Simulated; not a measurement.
# GeH4F2: geometry optimisation

The task: find the minimum of GeH4F2 nearest to the start.

Method: RKS PBE0-D4/def2-TZVPD; program: unnamed code.

## (1) Where the work starts

7 atoms, charge 0, spin multiplicity 1.

Atoms are counted from 1 here; the program's logs count them from 0.

Bond lengths: F1–Ge3 1.811 Å, F2–H7 0.949 Å, Ge3–H4 1.541 Å, Ge3–H5 1.541 Å, Ge3–H6 1.541 Å. Angles: F1–Ge3–H4 104.5°, F1–Ge3–H5 104.1°, F1–Ge3–H6 104.1°, H4–Ge3–H5 114.3°, H4–Ge3–H6 114.3°, H5–Ge3–H6 113.9°.

Geometry (Å):

```
F    -0.5305   -0.1748   -0.8770
F     1.5539    0.6481   -2.2021
Ge   -0.4544   -0.1978    0.9322
H     0.9397    0.3657    1.2677
H    -1.6250    0.7051    1.3681
H    -0.6428   -1.6832    1.2976
H     0.7590    0.3369   -1.7865
```

## (2) Relaxation

input.yaml reads:

```yaml
crystal:
  periodic: [false, false, false]
  atoms:
    - { symbol: F, position_ang: [-0.530453, -0.174826, -0.876978] }
    - { symbol: F, position_ang: [1.553891, 0.648138, -2.202111] }
    - { symbol: Ge, position_ang: [-0.454426, -0.197794, 0.932162] }
    - { symbol: H, position_ang: [0.93967, 0.365739, 1.267709] }
    - { symbol: H, position_ang: [-1.625004, 0.705096, 1.36815] }
    - { symbol: H, position_ang: [-0.642777, -1.683247, 1.297567] }
    - { symbol: H, position_ang: [0.758999, 0.336894, -1.786499] }
basis:
  gaussian: { orbitals: def2-TZVPD }
hamiltonian:
  xc: pbe0
  dispersion: d4
output:
  forces: true
relax:
  f_tol: 0.003
  max_steps: 120
```

On the command line:

```bash
dft run input.yaml --threads 1 --pin off --max-ram 2560MiB --backend cpu --events-out ev --progress --plain --runs-dir out
```

Output:

```text
Warning: RAYON_NUM_THREADS=1 ignored (pool sized by the plan → 1); use --threads N
The last accepted step is kept in <dir> (removed where the run ends without a failure and the disk answers)
Engine: dft, aarch64-unknown-linux-gnu
Functional definition: PBE0
  parameter a = 0.25
  parameter kappa = 0.804
  parameter beta = 0.06672455060314922
  exchange = (1 - a)*pbe_x(kappa = kappa, mu = beta*pi^2/3) + a*exact_x
  correlation = pbe_c(beta = beta)
1024 factors; their error is unknown
mean field evaluation 1: about -62005.1554 eV, gradient 4.7e1 eV
mean field evaluation 2: about -62000.8990 eV, gradient 7.4e1 eV
mean field evaluation 4: about -62007.9679 eV, gradient 2.6e0 eV
mean field evaluation 8: about -62007.9764 eV, gradient 1.5e-2 eV
mean field evaluation 16: about -62008.2215 eV, gradient 3.3e-5 eV
mean field -62008.22146882 eV, -2278.7601082970 hartree, gradient 3.3e-5 eV, S^2 0.000000; 0 other end points of the search recorded, 0 dependent functions left out
the calculation of the forces begins
reference -62008.22151051 eV, -2278.7601098293 hartree; 27, 27 occupied and 143, 143 virtual orbitals, 1024 factors
relax step   1: F+E_penalty+E_count = -62008.28097656 eV  Δ(F+E_penalty+E_count) = +0.000e0 eV  max|allowed force component| = 8.846e-1 eV/Å  Δτ_max = 0.0000 Å  (26 SCF iters, accepted)
these checks for a lower state are left out or cut short: starts, cluster_reference, orbital_swaps, neighbouring_geometries, increment
1024 factors; their error is unknown
mean field -62008.24388639 eV, -2278.7609321276 hartree, gradient 2.0e-5 eV, S^2 0.000000; 0 other end points of the search recorded, 0 dependent functions left out
the calculation of the forces begins
reference -62008.24392791 eV, -2278.7609336534 hartree; 27, 27 occupied and 143, 143 virtual orbitals, 1024 factors
relax step   2: F+E_penalty+E_count = -62008.30366874 eV  Δ(F+E_penalty+E_count) = -2.269e-2 eV  max|allowed force component| = 4.756e-1 eV/Å  Δτ_max = 0.0194 Å  (31 SCF iters, accepted)
these checks for a lower state are left out or cut short: starts, cluster_reference, orbital_swaps, neighbouring_geometries, increment
1024 factors; their error is unknown
mean field -62008.24980026 eV, -2278.7611494582 hartree, gradient 2.0e-5 eV, S^2 0.000000; 0 other end points of the search recorded, 0 dependent functions left out
the calculation of the forces begins
reference -62008.24984183 eV, -2278.7611509857 hartree; 27, 27 occupied and 143, 143 virtual orbitals, 1024 factors
relax step   3: F+E_penalty+E_count = -62008.30966166 eV  Δ(F+E_penalty+E_count) = -5.993e-3 eV  max|allowed force component| = 2.933e-2 eV/Å  Δτ_max = 0.0131 Å  (31 SCF iters, accepted)
these checks for a lower state are left out or cut short: starts, cluster_reference, orbital_swaps, neighbouring_geometries, increment
1024 factors; their error is unknown
mean field evaluation 32: about -62008.0052 eV, gradient 1.2e-3 eV
mean field -62008.25059165 eV, -2278.7611785413 hartree, gradient 2.0e-5 eV, S^2 0.000000; 0 other end points of the search recorded, 0 dependent functions left out
the calculation of the forces begins
reference -62008.25063330 eV, -2278.7611800718 hartree; 27, 27 occupied and 143, 143 virtual orbitals, 1024 factors
relax step   4: F+E_penalty+E_count = -62008.31018047 eV  Δ(F+E_penalty+E_count) = -5.188e-4 eV  max|allowed force component| = 2.538e-2 eV/Å  Δτ_max = 0.0219 Å  (31 SCF iters, accepted)
these checks for a lower state are left out or cut short: starts, cluster_reference, orbital_swaps, neighbouring_geometries, increment
1024 factors; their error is unknown
mean field -62008.25098086 eV, -2278.7611928445 hartree, gradient 2.0e-5 eV, S^2 0.000000; 0 other end points of the search recorded, 0 dependent functions left out
the calculation of the forces begins
reference -62008.25102260 eV, -2278.7611943784 hartree; 27, 27 occupied and 143, 143 virtual orbitals, 1024 factors
relax step   5: F+E_penalty+E_count = -62008.31034804 eV  Δ(F+E_penalty+E_count) = -1.676e-4 eV  max|allowed force component| = 1.124e-2 eV/Å  Δτ_max = 0.0214 Å  (30 SCF iters, accepted)
these checks for a lower state are left out or cut short: starts, cluster_reference, orbital_swaps, neighbouring_geometries, increment
1024 factors; their error is unknown
mean field -62008.25114749 eV, -2278.7611989679 hartree, gradient 2.0e-5 eV, S^2 0.000000; 0 other end points of the search recorded, 0 dependent functions left out
the calculation of the forces begins
reference -62008.25118925 eV, -2278.7612005028 hartree; 27, 27 occupied and 143, 143 virtual orbitals, 1024 factors
relax step   6: F+E_penalty+E_count = -62008.31039552 eV  Δ(F+E_penalty+E_count) = -4.748e-5 eV  max|allowed force component| = 1.176e-2 eV/Å  Δτ_max = 0.0112 Å  (31 SCF iters, accepted)
these checks for a lower state are left out or cut short: starts, cluster_reference, orbital_swaps, neighbouring_geometries, increment
1024 factors; their error is unknown
mean field -62008.25120810 eV, -2278.7612011954 hartree, gradient 2.0e-5 eV, S^2 0.000000; 0 other end points of the search recorded, 0 dependent functions left out
the calculation of the forces begins
reference -62008.25124986 eV, -2278.7612027302 hartree; 27, 27 occupied and 143, 143 virtual orbitals, 1024 factors
relax step   7: F+E_penalty+E_count = -62008.31041779 eV  Δ(F+E_penalty+E_count) = -2.226e-5 eV  max|allowed force component| = 1.478e-2 eV/Å  Δτ_max = 0.0084 Å  (31 SCF iters, accepted)
these checks for a lower state are left out or cut short: starts, cluster_reference, orbital_swaps, neighbouring_geometries, increment
1024 factors; their error is unknown
mean field evaluation 64: about -62008.2512 eV, gradient 2.0e-5 eV
mean field -62008.25124359 eV, -2278.7612024998 hartree, gradient 2.0e-5 eV, S^2 0.000000; 0 other end points of the search recorded, 0 dependent functions left out
the calculation of the forces begins
reference -62008.25128537 eV, -2278.7612040349 hartree; 27, 27 occupied and 143, 143 virtual orbitals, 1024 factors
relax step   8: F+E_penalty+E_count = -62008.31042713 eV  Δ(F+E_penalty+E_count) = -9.342e-6 eV  max|allowed force component| = 3.596e-3 eV/Å  Δτ_max = 0.0027 Å  (32 SCF iters, accepted)
these checks for a lower state are left out or cut short: starts, cluster_reference, orbital_swaps, neighbouring_geometries, increment
1024 factors; their error is unknown
mean field -62008.25126446 eV, -2278.7612032665 hartree, gradient 2.0e-5 eV, S^2 0.000000; 0 other end points of the search recorded, 0 dependent functions left out
the calculation of the forces begins
reference -62008.25130623 eV, -2278.7612048018 hartree; 27, 27 occupied and 143, 143 virtual orbitals, 1024 factors
relax step   9: F+E_penalty+E_count = -62008.31042787 eV  Δ(F+E_penalty+E_count) = -7.437e-7 eV  max|allowed force component| = 8.312e-4 eV/Å  Δτ_max = 0.0021 Å  (31 SCF iters, accepted)
1024 factors; their error is unknown
mean field -62008.25126446 eV, -2278.7612032665 hartree, gradient 4.8e-5 eV, S^2 0.000000; 1 other end points of the search recorded, 0 dependent functions left out
the calculation of the forces begins
reference -62008.25130623 eV, -2278.7612048018 hartree; 27, 27 occupied and 143, 143 virtual orbitals, 1024 factors
Total energy: -62008.31046965 eV, -2278.7633790173 hartree
Atom 0 at    -0.497677    -0.165127    -0.832000 Å, force     0.000105     0.000003     0.000217 eV/Å
Atom 1 at     1.545958     0.647718    -2.252428 Å, force    -0.000831    -0.000300     0.000485 eV/Å
Atom 2 at    -0.459409    -0.199914     0.934499 Å, force     0.000245     0.000098     0.000002 eV/Å
Atom 3 at     0.914781     0.353933     1.312145 Å, force     0.000094     0.000018    -0.000014 eV/Å
Atom 4 at    -1.624625     0.693011     1.364428 Å, force    -0.000073    -0.000179    -0.000140 eV/Å
Atom 5 at    -0.652507    -1.673292     1.297435 Å, force    -0.000203     0.000092    -0.000093 eV/Å
Atom 6 at     0.773380     0.343671    -1.824079 Å, force     0.000663     0.000268    -0.000457 eV/Å
Dipole moment:    -0.401977    -0.175269     0.837223 e Å
```

It took 66 s on 1 thread of Arm Neoverse V2, shared host; peak memory 0.34 GiB.

Energy and force along the way:

| step | energy from step 1 (eV) | largest force component (eV/Å) |
| --- | --- | --- |
| 1 | 0.0000 | 0.8846 |
| 2 | -0.0227 | 0.4756 |
| 3 | -0.0287 | 0.0293 |
| 4 | -0.0292 | 0.0254 |
| 5 | -0.0294 | 0.0112 |
| 6 | -0.0294 | 0.0118 |
| 7 | -0.0294 | 0.0148 |
| 8 | -0.0294 | 0.0036 |
| 9 | -0.0295 | 0.0008 |

Bond lengths before and after, largest changes first:

| bond | before (Å) | after (Å) | change (Å) |
| --- | --- | --- | --- |
| F1–Ge3 | 1.811 | 1.767 | -0.044 |
| F2–H7 | 0.949 | 0.934 | -0.015 |
| Ge3–H4 | 1.541 | 1.529 | -0.012 |
| Ge3–H6 | 1.541 | 1.530 | -0.012 |
| Ge3–H5 | 1.541 | 1.530 | -0.012 |

## (3) Summary of results

| quantity | value |
| --- | --- |
| energy gained | 0.0295 eV |
| root mean square move | 0.039 Å |
| dipole moment | 4.54 D |

**Reading.** Bond lengths: F1–Ge3 1.767 Å, F2–H7 0.934 Å, Ge3–H4 1.529 Å, Ge3–H5 1.530 Å, Ge3–H6 1.530 Å. Angles: F1–Ge3–H4 105.0°, F1–Ge3–H5 104.7°, F1–Ge3–H6 104.7°, H4–Ge3–H5 113.8°, H4–Ge3–H6 113.8°, H5–Ge3–H6 113.5°. No frequencies were computed here.
